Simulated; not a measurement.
Crystal: Hf2Pd2Se2Br2O3.

```
Hf Pd Se Br O
1.0
     5.75899    0.00000    0.00000
    -2.87949    4.98743    0.00000
     0.00000    0.00000    8.52547
Hf Pd Se Br O
2 2 2 2 3
Direct
  0.33333 0.66667 0.54201
  0.66667 0.33333 0.54201
  0.33333 0.66667 0.12880
  0.66667 0.33333 0.12880
  0.33333 0.66667 0.85572
  0.66667 0.33333 0.85572
  0.00000 0.00000 0.13895
  0.00000 0.00000 0.65384
  0.50000 0.00000 0.42963
  0.00000 0.50000 0.42963
  0.50000 0.50000 0.42963
```

The cell was built by a generator and needn't be a form met in nature.

| Quantity | Value |
| --- | --- |
| Program | unnamed code |
| Task | relaxation of cell and atoms |
| Functional | BLYP |
| Potentials or basis | built-in PAW |
| Cutoff | 420 eV (not typed: the program's choice for these potentials) |
| k mesh | 4 × 4 × 3 |
| Occupations | fermi-dirac, width 0.05 eV |
| Spin | no spin polarisation |

At the start: volume 22.26 Å³/atom.

Task: Where does the relaxation end?

Result: It ends after 32 steps and the volume is 32.77 Å³/atom (+47.2 %); space group P6mm (No. 183, to 0.05 Å).

Step by step:
```tsv
step	energy change (eV)	largest force (eV/Å)	volume (Å³)
1	0.0000	0.2705	244.87
2	-0.1719	0.2729	265.83
3	-0.1896	0.3486	272.19
4	-0.1951	0.0904	274.32
5	-0.1954	0.0192	276.05
6	-0.1949	0.0182	276.78
7	-0.1947	0.0024	276.99
8	-0.2652	0.0022	276.99
9	-0.2740	0.0132	286.93
10	-0.2604	0.1092	301.52
11	-0.2631	0.0442	301.16
12	-0.2649	0.0047	300.69
13	-0.3113	0.0075	300.69
14	-0.3118	0.0492	310.00
15	-0.2968	0.0536	322.86
16	-0.3006	0.0558	321.34
17	-0.3033	0.0030	319.81
18	-0.3354	0.0033	319.81
19	-0.3331	0.0048	328.48
20	-0.3180	0.0448	340.85
21	-0.3265	0.0136	335.81
22	-0.3257	0.0054	336.45
23	-0.3504	0.0070	336.45
24	-0.3456	0.0251	345.47
25	-0.3390	0.0118	351.51
26	-0.3399	0.0076	350.83
27	-0.3409	0.0034	350.10
28	-0.3583	0.0046	350.10
29	-0.3544	0.0139	356.33
30	-0.3494	0.0098	361.40
31	-0.3505	0.0017	360.44
32	-0.3623	0.0018	360.44
```

Final structure:
```yaml
crystal:
  lattice:
    - [5.99926, 0.00000, 0.00000]
    - [-2.99963, 5.19552, 0.00000]
    - [0.00000, 0.00000, 11.56396]
  atoms:
    - { symbol: Hf, position: [0.33333, 0.66667, 0.58221] }
    - { symbol: Hf, position: [0.66667, 0.33333, 0.58221] }
    - { symbol: Pd, position: [0.33333, 0.66667, 0.02338] }
    - { symbol: Pd, position: [0.66667, 0.33333, 0.02338] }
    - { symbol: Se, position: [0.33333, 0.66667, 0.82003] }
    - { symbol: Se, position: [0.66667, 0.33333, 0.82003] }
    - { symbol: Br, position: [0.00000, 0.00000, 0.07397] }
    - { symbol: Br, position: [0.00000, 0.00000, 0.67575] }
    - { symbol: O, position: [0.50000, 0.00000, 0.51126] }
    - { symbol: O, position: [0.00000, 0.50000, 0.51126] }
    - { symbol: O, position: [0.50000, 0.50000, 0.51126] }
```

Caveat: the volume moved by over 15 %; the plane-wave basis is chosen anew once the cell has moved, so the energies of steps on either side of that aren't comparable; this functional lacks dispersion, which binds the layers, so the pressure and a relaxed spacing across them are unreliable, and here the layers came unbound; the PAW data sets come from PBE, with cores solved anew for the run's functional, which leaves a small shift of forces and pressure.

The BLYP cell relaxation behind this (11 atoms in its input) needed 2.3 min on 8 threads of Arm Neoverse V2, with a peak memory of 1.5 GiB. Launch command: `dft run input.yaml --threads 8 --pin off --max-ram 20480MiB --backend cpu --events-out ev --progress --plain --runs-dir out`. The host was shared, so the time is rough. The program was a development build.
